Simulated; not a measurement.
**RbBa3: a trial structure relaxed**

Where does this trial cell of RbBa3 go when cell and atoms are let free?

Computed with an electronic-structure code (DFT PBE, scalar-relativistic, plane waves, PAW, unless a step's input says otherwise).

### Step 1. The structure to begin with

The structure is tetragonal, space group P4_2/mmc (No. 131). The conventional cell has a = 4.965 Å, b = 4.965 Å, c = 10.327 Å, α = 90.00°, β = 90.00°, γ = 90.00°. Around Rb (site symmetry mmm) lie 4 Ba at 3.01 Å. Around Ba (site symmetry 2mm) lie 2 Rb at 3.01 Å and 3 Ba at 3.01 to 3.40 Å. Ba (site symmetry mmm) is surrounded by 4 Ba at 3.01 Å.

Coordinates:

```
Rb Ba
1.0
     4.96494    0.00000    0.00000
     0.00000    4.96494    0.00000
     0.00000    0.00000   10.32725
Rb Ba
2 6
Cartesian
  0.0000 0.0000 0.0000
  0.0000 0.0000 5.1636
  0.0000 2.4825 1.7023
  0.0000 2.4825 8.6250
  2.4825 0.0000 3.4614
  2.4825 0.0000 6.8659
  2.4825 2.4825 0.0000
  2.4825 2.4825 5.1636
```

Recipe of the guess: CdAu3 type (P4/mmm) distorted into a subgroup (P4_2/mmc, No. 131). The dimensions are guesses.

### Step 2. A first look at the guess

input.yaml

```yaml
crystal:
  lattice:
    - [4.96494439, 0.0, 0.0]
    - [0.0, 4.96494439, 0.0]
    - [0.0, 0.0, 10.32725298]
  atoms:
    - { symbol: Rb, position: [0.0, 0.0, 0.0] }
    - { symbol: Rb, position: [0.0, 0.0, 0.5] }
    - { symbol: Ba, position: [0.0, 0.5, 0.16483268] }
    - { symbol: Ba, position: [0.0, 0.5, 0.83516732] }
    - { symbol: Ba, position: [0.5, 0.0, 0.33516732] }
    - { symbol: Ba, position: [0.5, 0.0, 0.66483268] }
    - { symbol: Ba, position: [0.5, 0.5, 0.0] }
    - { symbol: Ba, position: [0.5, 0.5, 0.5] }
basis:
  ecutwfc: 420
kpoints:
  mp_grid: { grid: [4, 4, 2] }
hamiltonian:
  xc: pbe
scf:
  occupations: { method: gaussian, width: 0.1 }
  lower_state_search: "off"
output:
  forces: true
  stress: true
  eigenvalues: true
```

Run with:

```console
dft run input.yaml --threads 1 --pin off --max-ram 2560MiB --backend cpu --events-out ev --progress --plain --runs-dir out
```

What it wrote (excerpt; [...] marks lines left out):

```text
[...]
SCF converged after 7 iterations
Free energy (F): -42219.328988 eV
[...]
E sigma→0 (E₀):  -42219.309732 eV
Entropy (-TS):   -0.038514 eV (-4.814 meV/atom)
Fermi energy:    11.912687 eV
[...]
--- Forces (eV/Å), atoms counted from 1 ---
  atom   1  Rb     0.00000000     0.00000000     0.00000000
  atom   2  Rb     0.00000000     0.00000000     0.00000000
  atom   3  Ba     0.00000000     0.00000000     2.87657630
  atom   4  Ba     0.00000000     0.00000000    -2.87657630
  atom   5  Ba     0.00000000     0.00000000    -2.87657630
  atom   6  Ba     0.00000000     0.00000000     2.87657630
  atom   7  Ba     0.00000000     0.00000000     0.00000000
  atom   8  Ba     0.00000000     0.00000000     0.00000000
[...]
--- Stress (GPa, compression-positive) ---
       15.999989       0.000000       0.000000
        0.000000      15.999989       0.000000
        0.000000       0.000000      16.046930
  P = ⅓ Tr σ = 16.0156 GPa (160.156 kbar)
--- Band table (eV; the first three rows and the last of 12) ---
[...]
```

It took 22 s on 1 thread of Arm Neoverse N1, shared host; peak memory 0.52 GiB.

The probe gives pressure 16.0 GPa, largest force 2.88 eV/Å, gap on this mesh none (metal). A cheap, loose relaxation comes first.

### Step 3. Coarse relaxation

Changes to input.yaml since step 2:

```diff
@@ -27 +27,6 @@
   eigenvalues: true
+relax:
+  adjacent_minimum: "off"
+  f_tol: 0.04
+  max_steps: 70
+  cell: { stress_tol: 0.4 }
```

Run with:

```console
dft run input.yaml --threads 1 --pin off --max-ram 2560MiB --backend cpu --events-out ev --progress --plain --runs-dir out
```

What it wrote:

```text
Warning: RAYON_NUM_THREADS=1 ignored (pool sized by the plan → 1); use --threads N
Engine: dft, aarch64-unknown-linux-gnu
Pseudopotentials: kind: paw
Pseudopotential: Rb, paw, valence charge 9, recommended cutoff 420 eV (normal), Rb.paw
Pseudopotential: Ba, paw, valence charge 10, recommended cutoff 420 eV (normal), Ba.paw
Functional definition: PBE
  parameter kappa = 0.804
  parameter beta = 0.06672455060314922
  exchange = pbe_x(kappa = kappa, mu = beta*pi^2/3)
  correlation = pbe_c(beta = beta)
Crystal: 8 atoms, lattice volume = 254.574 Å³
Basis set: ecut = 420 eV, 4999 PW (Γ), exchange–correlation on 72×72×144 points (8 copies of the dense FFT grid, shifted against one another)
Bands: 47, of which v1, the nominal top of the filled ones, is band 39 counted from 1 (38 counted from 0)
Symmetry: 16 space group operations
Space group: P42/mmc (ITA 131), of the structure as read, at distance tolerance 6.3e-5 Å
k-points: 12 of 32
Non-local potential: Rb, projectors of the file, l = 0: 3, l = 1: 2, l = 2: 2
Non-local potential: Ba, projectors of the file, l = 0: 3, l = 1: 2, l = 2: 2, l = 3: 2
PAW form: soft (Blöchl's): semilocal exchange-correlation on the pseudo side does not see the compensation charge
PAW one-centre angular grid: Rb, 110 points (default); XC on 64 Gauss nodes
PAW one-centre angular grid: Ba, 194 points (default); XC on 64 Gauss nodes
Initial density: superposition of atomic densities (neutral atoms: chi_scale 0, normalization atom), corrected by the library's trained network
Initial wavefunctions: pseudopotential atomic-orbital guess
Functional: x = pbe(κ = 0.804, μ = 0.2195149727645171), c = pbe(β = 0.06672455060314922)
SCF iter   1: F=—  HF=-42219.439818 eV  |F-HF|=—  |Δ(HF+E_count)|=         —  Δρ=8.03e-3  dr2=5.07e-1  ethr=1.77e-3  ⟨swp⟩=13.4  Hψ=3879  notcnv=0
preconditioner: auto → Kerker (q_TF=auto, 2.240 Å⁻¹)  [metal: Δε(μ)=0.021 eV  Ē_g=11.515 eV  σ=0.100 eV  W_gap=0.12  n_scr=54 (ndim 8)  ℏωp=18.3 eV  f_vac=0.000  D(μ)=6.99/eV (n_scr^D=54)]
SCF iter   2: F=—  HF=-42219.367891 eV  |F-HF|=—  |Δ(HF+E_count)|=   7.19e-2  Δρ=4.92e-3  dr2=1.97e-1  ethr=6.50e-4  ⟨swp⟩=1.8  Hψ=692  notcnv=0  defer=16
SCF iter   3: F=—  HF=-42219.329393 eV  |F-HF|=—  |Δ(HF+E_count)|=   3.85e-2  Δρ=9.92e-4  dr2=7.02e-3  ethr=2.52e-4  ⟨swp⟩=2.7  Hψ=826  notcnv=0  defer=16
SCF iter   4: F=—  HF=-42219.329000 eV  |F-HF|=—  |Δ(HF+E_count)|=   3.93e-4  Δρ=3.51e-4  dr2=1.22e-3  ethr=9.00e-6  ⟨swp⟩=2.2  Hψ=861  notcnv=0  defer=16
SCF iter   5: F=—  HF=-42219.328824 eV  |F-HF|=—  |Δ(HF+E_count)|=   1.76e-4  Δρ=7.33e-5  dr2=1.63e-5  ethr=1.56e-6  ⟨swp⟩=2.3  Hψ=890  notcnv=0  defer=16
SCF iter   6: F=—  HF=-42219.328988 eV  |F-HF|=—  |Δ(HF+E_count)|=   1.64e-4  Δρ=1.85e-5  dr2=1.55e-6  ethr=2.09e-8  ⟨swp⟩=2.2  Hψ=981  notcnv=0  defer=19
SCF iter   7: F=-42219.328988 eV  HF=-42219.328988 eV  |F-HF|=7.31e-9  |Δ(HF+E_count)|=   5.48e-7  Δρ=4.03e-6  dr2=6.22e-8  ethr=1.28e-10  ⟨swp⟩=11.5  Hψ=3589  notcnv=0
SCF 1 converged in 7 iterations: F = -42219.328988 eV  dr2 = 6.22e-8
relax step   1: F+E_penalty+E_count = -42219.32898838 eV  Δ(F+E_penalty+E_count) = +0.000e0 eV  max|allowed force component| = 2.877e0 eV/Å  Δτ_max = 0.0000 Å  P = +16.016 GPa  Ω = 254.574 Å³  (7 SCF iters, dr2 threshold 1.00e-7 eV, accepted)
Crystal: 8 atoms, lattice volume = 292.272 Å³
Basis set: ecut = 420 eV, 5701 PW (Γ), exchange–correlation on 72×72×144 points (8 copies of the dense FFT grid, shifted against one another)
Initial density: handed on by an earlier stage of this run
Initial wavefunctions: those handed on with the density
SCF iter   1: F=—  HF=-42224.288738 eV  |F-HF|=—  |Δ(HF+E_count)|=         —  Δρ=1.64e-2  dr2=2.81e0  ethr=3.10e-3  ⟨swp⟩=12.8  Hψ=3215  notcnv=0
preconditioner: auto → Kerker (q_TF=auto, 2.189 Å⁻¹)  [metal: Δε(μ)=0.022 eV  Ē_g=11.373 eV  σ=0.100 eV  W_gap=0.12  n_scr=54 (ndim 8)  ℏωp=17.1 eV  f_vac=0.000  D(μ)=15.27/eV (n_scr^D=150)]
SCF iter   2: F=—  HF=-42223.863148 eV  |F-HF|=—  |Δ(HF+E_count)|=   4.26e-1  Δρ=9.80e-3  dr2=1.02e0  ethr=3.10e-3  ⟨swp⟩=1.7  Hψ=675  notcnv=0  defer=7
SCF iter   3: F=—  HF=-42223.656915 eV  |F-HF|=—  |Δ(HF+E_count)|=   2.06e-1  Δρ=1.65e-3  dr2=1.26e-2  ethr=1.31e-3  ⟨swp⟩=4.6  Hψ=1207  notcnv=0  defer=13
SCF iter   4: F=—  HF=-42223.656034 eV  |F-HF|=—  |Δ(HF+E_count)|=   8.81e-4  Δρ=4.81e-4  dr2=1.82e-3  ethr=1.61e-5  ⟨swp⟩=2.4  Hψ=1067  notcnv=0  defer=13
SCF iter   5: F=—  HF=-42223.655956 eV  |F-HF|=—  |Δ(HF+E_count)|=   7.85e-5  Δρ=1.56e-4  dr2=1.78e-4  ethr=2.34e-6  ⟨swp⟩=2.0  Hψ=793  notcnv=0  defer=13
SCF iter   6: F=—  HF=-42223.656090 eV  |F-HF|=—  |Δ(HF+E_count)|=   1.34e-4  Δρ=2.98e-5  dr2=3.42e-6  ethr=2.28e-7  ⟨swp⟩=2.7  Hψ=1005  notcnv=0  defer=12
SCF iter   7: F=-42223.656090 eV  HF=-42223.656090 eV  |F-HF|=2.10e-8  |Δ(HF+E_count)|=   6.15e-7  Δρ=7.12e-6  dr2=2.45e-7  ethr=1.03e-9  ⟨swp⟩=15.2  Hψ=3681  notcnv=0
SCF 2 converged in 7 iterations: F = -42223.656090 eV  dr2 = 2.45e-7
relax step   2: F+E_penalty+E_count = -42223.65609019 eV  Δ(F+E_penalty+E_count) = -4.327e0 eV  max|allowed force component| = 1.613e0 eV/Å  Δτ_max = 0.1818 Å  P = +8.827 GPa  Ω = 292.272 Å³  energy of the carried Pulay correction = -7.615e-4 eV  (7 SCF iters, dr2 threshold 8.00e-7 eV, accepted)
Crystal: 8 atoms, lattice volume = 332.565 Å³
Basis set: ecut = 420 eV, 6449 PW (Γ), exchange–correlation on 72×72×144 points (8 copies of the dense FFT grid, shifted against one another)
iter 1 solved again at ethr=1.92e-3 eV; its pass at ethr=3.10e-3 eV (dr2=1.50e0 eV) is discarded
SCF iter   1: F=—  HF=-42226.921370 eV  |F-HF|=—  |Δ(HF+E_count)|=         —  Δρ=1.15e-2  dr2=1.49e0  ethr=1.92e-3  ⟨swp⟩=1.4  Hψ=3932  notcnv=0
preconditioner: auto → Kerker (q_TF=auto, 2.143 Å⁻¹)  [metal: Δε(μ)=0.014 eV  Ē_g=11.274 eV  σ=0.100 eV  W_gap=0.08  n_scr=54 (ndim 8)  ℏωp=16.0 eV  f_vac=0.000  D(μ)=13.78/eV (n_scr^D=116)]
SCF iter   2: F=—  HF=-42226.697468 eV  |F-HF|=—  |Δ(HF+E_count)|=   2.24e-1  Δρ=7.27e-3  dr2=6.40e-1  ethr=1.91e-3  ⟨swp⟩=1.8  Hψ=719  notcnv=0
SCF iter   3: F=—  HF=-42226.572176 eV  |F-HF|=—  |Δ(HF+E_count)|=   1.25e-1  Δρ=2.02e-3  dr2=2.95e-2  ethr=8.20e-4  ⟨swp⟩=5.5  Hψ=1331  notcnv=0  defer=1
SCF iter   4: F=—  HF=-42226.568836 eV  |F-HF|=—  |Δ(HF+E_count)|=   3.34e-3  Δρ=8.28e-4  dr2=9.09e-3  ethr=3.78e-5  ⟨swp⟩=2.8  Hψ=1188  notcnv=0  defer=1
SCF iter   5: F=—  HF=-42226.567242 eV  |F-HF|=—  |Δ(HF+E_count)|=   1.59e-3  Δρ=3.57e-4  dr2=1.72e-3  ethr=1.17e-5  ⟨swp⟩=2.4  Hψ=897  notcnv=0  defer=1
SCF iter   6: F=—  HF=-42226.566937 eV  |F-HF|=—  |Δ(HF+E_count)|=   3.05e-4  Δρ=7.97e-5  dr2=6.99e-5  ethr=2.20e-6  ⟨swp⟩=2.3  Hψ=816  notcnv=0  defer=1
SCF iter   7: F=—  HF=-42226.566992 eV  |F-HF|=—  |Δ(HF+E_count)|=   5.51e-5  Δρ=1.27e-5  dr2=6.88e-7  ethr=1.03e-9  ⟨swp⟩=12.2  Hψ=4607  notcnv=0
SCF iter   8: F=-42226.566992 eV  HF=-42226.566992 eV  |F-HF|=5.13e-8  |Δ(HF+E_count)|=   1.05e-8  Δρ=3.39e-6  dr2=9.21e-8  ethr=8.83e-10  ⟨swp⟩=3.4  Hψ=2527  notcnv=0
SCF 3 converged in 8 iterations: F = -42226.566992 eV  dr2 = 9.21e-8
relax step   3: F+E_penalty+E_count = -42226.56699223 eV  Δ(F+E_penalty+E_count) = -2.911e0 eV  max|allowed force component| = 1.086e0 eV/Å  Δτ_max = 0.1712 Å  P = +6.452 GPa  Ω = 332.565 Å³  energy of the carried Pulay correction = -1.468e-3 eV  (8 SCF iters, dr2 threshold 8.00e-7 eV, accepted)
[... 13 lines left out ...]
relax step   4: F+E_penalty+E_count = -42228.50043482 eV  Δ(F+E_penalty+E_count) = -1.933e0 eV  max|allowed force component| = 5.796e-1 eV/Å  Δτ_max = 0.1474 Å  P = +4.217 GPa  Ω = 374.917 Å³  energy of the carried Pulay correction = -2.115e-3 eV  (8 SCF iters, dr2 threshold 8.00e-7 eV, accepted)
[... 12 lines left out ...]
relax step   5: F+E_penalty+E_count = -42229.75035036 eV  Δ(F+E_penalty+E_count) = -1.250e0 eV  max|allowed force component| = 3.647e-1 eV/Å  Δτ_max = 0.1094 Å  P = +2.384 GPa  Ω = 424.195 Å³  energy of the carried Pulay correction = -2.770e-3 eV  (7 SCF iters, dr2 threshold 8.00e-7 eV, accepted)
[... 12 lines left out ...]
relax step   6: F+E_penalty+E_count = -42230.40848758 eV  Δ(F+E_penalty+E_count) = -6.581e-1 eV  max|allowed force component| = 1.597e-1 eV/Å  Δτ_max = 0.1292 Å  P = +0.740 GPa  Ω = 476.691 Å³  energy of the carried Pulay correction = -3.375e-3 eV  (7 SCF iters, dr2 threshold 8.00e-7 eV, accepted)
[... 12 lines left out ...]
relax step   7: F+E_penalty+E_count = -42230.52934905 eV  Δ(F+E_penalty+E_count) = -1.209e-1 eV  max|allowed force component| = 1.118e-2 eV/Å  Δτ_max = 0.1301 Å  P = -0.026 GPa  Ω = 507.185 Å³  energy of the carried Pulay correction = -3.689e-3 eV  (7 SCF iters, dr2 threshold 8.00e-7 eV, accepted)
[... 11 lines left out ...]
relax step   8: F+E_penalty+E_count = -42230.83456160 eV  Δ(F+E_penalty+E_count) = -3.052e-1 eV  max|allowed force component| = 1.136e-2 eV/Å  Δτ_max = 0.0000 Å  P = +0.657 GPa  Ω = 507.185 Å³  stress off target by 6.75e-1 GPa  SCF on the basis re-selected at this cell (its energy is not comparable with the rows above)  (6 SCF iters)
[... 12 lines left out ...]
relax step   9: F+E_penalty+E_count = -42230.91685091 eV  Δ(F+E_penalty+E_count) = -8.229e-2 eV  max|allowed force component| = 1.565e-4 eV/Å  Δτ_max = 0.0102 Å  P = +0.179 GPa  Ω = 539.386 Å³  energy of the carried Pulay correction = -3.161e-4 eV  (6 SCF iters, dr2 threshold 8.00e-7 eV, accepted)
iter 1 solved again at ethr=9.82e-7 eV; its pass at ethr=3.10e-3 eV (dr2=7.66e-4 eV) is discarded
SCF iter   1: F=—  HF=-42230.917142 eV  |F-HF|=—  |Δ(HF+E_count)|=         —  Δρ=1.11e-5  dr2=1.75e-7  ethr=9.82e-7  ⟨swp⟩=5.1  Hψ=5169  notcnv=0
eigensolver tolerance schedule: the retry pair's looser diagonalisation over-reported the residual by 4373.60 of it (diagonalisation noise at an unbounded share of the residual, at the tolerance the schedule requests for it); recorded, not acted on — ethr = c·dr2/N_el stays at c = 1.0e-1
preconditioner: auto → Kerker (q_TF=auto, 1.977 Å⁻¹)  [metal: Δε(μ)=0.005 eV  Ē_g=1.260 eV  σ=0.100 eV  W_gap=0.03  n_scr=60 (ndim 8)  ℏωp=6.0 eV  f_vac=0.000  D(μ)=12.91/eV (n_scr^D=76)]
SCF iter   2: F=—  HF=-42230.917062 eV  |F-HF|=—  |Δ(HF+E_count)|=   7.98e-5  Δρ=6.10e-6  dr2=1.37e-7  ethr=2.24e-10  ⟨swp⟩=4.2  Hψ=1604  notcnv=0
SCF iter   3: F=—  HF=-42230.917062 eV  |F-HF|=—  |Δ(HF+E_count)|=   2.68e-7  Δρ=2.17e-6  dr2=4.32e-8  ethr=1.76e-10  ⟨swp⟩=1.2  Hψ=566  notcnv=0
SCF iter   4: F=-42230.917062 eV  HF=-42230.917062 eV  |F-HF|=2.47e-10  |Δ(HF+E_count)|=   1.99e-8  Δρ=4.65e-7  dr2=2.12e-9  ethr=6.56e-12  ⟨swp⟩=8.3  Hψ=2864  notcnv=0
SCF 10 converged in 4 iterations: F = -42230.917062 eV  dr2 = 2.12e-9
relax step  10: F+E_penalty+E_count = -42230.91706241 eV  Δ(F+E_penalty+E_count) = -2.115e-4 eV  max|allowed force component| = 1.620e-4 eV/Å  Δτ_max = 0.0000 Å  P = +0.177 GPa  Ω = 539.386 Å³  stress off target by 1.92e-1 GPa  SCF on the basis re-selected at this cell (its energy is not comparable with the rows above)  (4 SCF iters)
basis re-selected at this cell: Δ(F+E_penalty+E_count) = -2.115e-4 eV, ΔP = -0.001 GPa vs the last step (what re-selecting the basis moved, of the pressure what is left beyond the Pulay correction that the steps carried, after the strain that the cell walked since its last selection, with what the two solves' SCF thresholds leave and, on support functions, any second-order correction that the steps lacked; it is no measure of the basis error at this ecutwfc). This SCF's stress stands 1.92e-1 GPa from its target on what of the cell is left free (relax.cell.stress_tol is 4.00e-1 GPa) and its largest allowed force component is 1.62e-4 eV/Å (relax.f_tol is 4.00e-2 eV/Å): within both
SCF converged after 4 iterations
Free energy (F): -42230.917062 eV
Harris-Foulkes:  -42230.917062 eV  (|F-HF|=2.47e-10)
Internal energy: -42230.852514 eV  (E = F + TS)
E sigma→0 (E₀):  -42230.884788 eV
Entropy (-TS):   -0.064549 eV (-8.069 meV/atom)
Fermi energy:    4.836990 eV
--- Per-component energies (eV) ---
  E_band       = -757.659954
  E_kinetic    = 1378.042586
  E_local      = -3657.494070  (includes V_loc(G=0)·N_el)
  E_nonlocal   = 690.003099
  E_hartree    = 1095.176541
  E_xc         = -1256.354834
  E_vxc        = -1070.072090  (∫ρ·V_xc dr)
  E_paw        = -36590.917921  (= ΣΔE_a)
  E_vpaw       = -288.492286  (= ΣTr[D̂ρ^β])
  E_aug_tail   = -0.000012  (compensation charges beyond the density's cutoff)
  E_ewald      = -3889.307901
  E_smearing   = -0.064549  (= −TS)
  E_closure    = 0.000000  (closes the sum)
  Σ components = -42230.917062   (vs F -42230.917062, Δ=0.00e0)
--- Forces (eV/Å), atoms counted from 1 ---
  atom   1  Rb     0.00000000     0.00000000     0.00000000
  atom   2  Rb     0.00000000    -0.00000000     0.00000000
  atom   3  Ba     0.00000000     0.00000000     0.00016196
  atom   4  Ba     0.00000000     0.00000000    -0.00016196
  atom   5  Ba     0.00000000     0.00000000    -0.00016196
  atom   6  Ba     0.00000000     0.00000000     0.00016196
  atom   7  Ba     0.00000000     0.00000000     0.00000000
  atom   8  Ba     0.00000000    -0.00000000     0.00000000
  max |Σ_I F_I| component: 1.58e-29 eV/Å
--- Stress (GPa, compression-positive) ---
        0.191901       0.000000       0.000000
        0.000000       0.191901       0.000000
        0.000000       0.000000       0.148555
  P = ⅓ Tr σ = 0.1775 GPa (1.775 kbar)
--- Band table (eV; the first three rows and the last of 12) ---
  k-point 0: bands = ["-24.3675", "-24.3603", "-24.3442", "-24.3371", "-24.3224", "-24.3223", "-23.1674", "-23.1673", "-9.6389", "-9.6362", "-9.6362", "-9.5870", "-9.5870", "-9.5351", "-9.5351", "-9.5351", "-9.5096", "-9.5017", "-9.5017", "-9.4884", "-9.4850", "-9.3993", "-9.3993", "-9.3976", "-9.3829", "-9.3829", "-7.2985", "-7.2964", "-7.2964", "-7.2933", "-7.2933", "-7.2879", "2.1958", "3.2058", "3.4733", "4.0947", "4.4015", "4.4409", "4.7047", "4.9362", "4.9362", "4.9797", "5.1980", "5.3070", "5.4876", "5.4876", "5.8105"]
  k-point 1: bands = ["-24.3644", "-24.3644", "-24.3401", "-24.3401", "-24.3223", "-24.3223", "-23.1674", "-23.1674", "-9.6168", "-9.6168", "-9.6168", "-9.6168", "-9.6061", "-9.6061", "-9.5130", "-9.5130", "-9.5130", "-9.5130", "-9.4867", "-9.4867", "-9.4346", "-9.4346", "-9.3914", "-9.3914", "-9.3914", "-9.3914", "-7.2949", "-7.2949", "-7.2949", "-7.2949", "-7.2932", "-7.2932", "2.5100", "2.5100", "4.1033", "4.1033", "4.4354", "4.4354", "4.7320", "4.7320", "5.1090", "5.1090", "5.1172", "5.1172", "5.1173", "5.1173", "6.1937"]
  k-point 2: bands = ["-24.3653", "-24.3602", "-24.3410", "-24.3361", "-24.3255", "-24.3254", "-23.1674", "-23.1674", "-9.6187", "-9.6160", "-9.6048", "-9.5967", "-9.5941", "-9.5608", "-9.5340", "-9.5146", "-9.5101", "-9.5038", "-9.5033", "-9.4931", "-9.4481", "-9.4270", "-9.4203", "-9.4100", "-9.4019", "-9.3973", "-7.2995", "-7.2985", "-7.2984", "-7.2959", "-7.2954", "-7.2896", "2.5277", "3.4903", "3.7017", "4.1568", "4.4613", "4.7283", "4.8440", "4.9944", "5.0820", "5.0939", "5.1592", "5.3431", "5.3907", "5.4360", "5.5279"]
  k-point 11: bands = ["-24.3601", "-24.3601", "-24.3332", "-24.3332", "-24.3332", "-24.3332", "-23.1674", "-23.1674", "-9.6634", "-9.6634", "-9.6265", "-9.6265", "-9.5995", "-9.5995", "-9.5994", "-9.5994", "-9.4503", "-9.4503", "-9.4503", "-9.4503", "-9.4420", "-9.4420", "-9.3941", "-9.3941", "-9.3687", "-9.3687", "-7.2966", "-7.2966", "-7.2966", "-7.2966", "-7.2915", "-7.2915", "4.1394", "4.1394", "4.1394", "4.1394", "4.1885", "4.1885", "4.3028", "4.3028", "5.4605", "5.4605", "5.6008", "5.6008", "5.6010", "5.6010", "5.6478"]
--- Relaxed structure (8 steps of the walk, 8 accepted, 2 SCFs on fresh bases) ---
  F+E_penalty+E_count = -42230.91706241 eV   max|allowed force component| = 1.620e-4 eV/Å   (the final SCF, on the basis selected at the relaxed cell)
  cell:  # Å, volume = 539.3856 Å³
    - [6.401235734629978, -1.2069992406583732e-33, 0.0]
    - [3.6209977219751204e-33, 6.401235734629978, 0.0]
    - [0.0, 0.0, 13.16350987673545]
  atoms:
    - { symbol: Rb, position: [-2.0986301370615668e-35, -9.167301320738253e-36, -1.6797530566321104e-19] }
    - { symbol: Rb, position: [2.1743929578941144e-35, -3.40932693746464e-36, 0.5] }
    - { symbol: Ba, position: [-1.5682903912337386e-35, 0.5000000000000001, 0.24998472833982632] }
    - { symbol: Ba, position: [-9.849166708231213e-36, 0.5000000000000001, 0.750015271660174] }
    - { symbol: Ba, position: [0.5000000000000001, -5.0761089957807045e-36, 0.2500152716601737] }
    - { symbol: Ba, position: [0.5000000000000001, 2.2728846249763614e-37, 0.7499847283398262] }
    - { symbol: Ba, position: [0.5000000000000001, 0.5000000000000001, -1.6797530566321104e-19] }
    - { symbol: Ba, position: [0.5000000000000001, 0.5000000000000001, 0.5] }
```

Run time: 4.7 min. Hardware: 1 thread of Arm Neoverse N1, shared host; peak memory 0.77 GiB.

Relaxation path:

| step | E - E(step 1) (eV/cell) | largest force component (eV/Å) | pressure (GPa) | volume (Å³) |
| --- | --- | --- | --- | --- |
| 1 | 0.0000 | 2.8766 | 16.02 | 254.57 |
| 2 | -4.3271 | 1.6130 | 8.83 | 292.27 |
| 3 | -7.2380 | 1.0861 | 6.45 | 332.56 |
| 4 | -9.1714 | 0.5796 | 4.22 | 374.92 |
| 5 | -10.4214 | 0.3647 | 2.38 | 424.20 |
| 6 | -11.0795 | 0.1597 | 0.74 | 476.69 |
| 7 | -11.2004 | 0.0112 | -0.03 | 507.19 |
| 8 | -11.5056 | 0.0114 | 0.66 | 507.19 |
| 9 | -11.5879 | 0.0002 | 0.18 | 539.39 |
| 10 | -11.5881 | 0.0002 | 0.18 | 539.39 |

Step 1 is the start. Steps 8, 10 each repeat the geometry before them on a plane-wave basis chosen anew, so the energy can jump there without any move.

|  | before | after | change |
| --- | --- | --- | --- |
| a (Å) | 4.965 | 6.401 | +28.9 % |
| b (Å) | 4.965 | 6.401 | +28.9 % |
| c (Å) | 10.327 | 13.164 | +27.5 % |
| volume (Å³/atom) | 31.82 | 67.42 | +111.9 % |
| shortest distance (Å) | 3.010 | 4.526 | +50.4 % |
| space group (0.01 Å) | P4_2/mmc | P4/mmm | changed |

(Continued in part 2 of 2.)
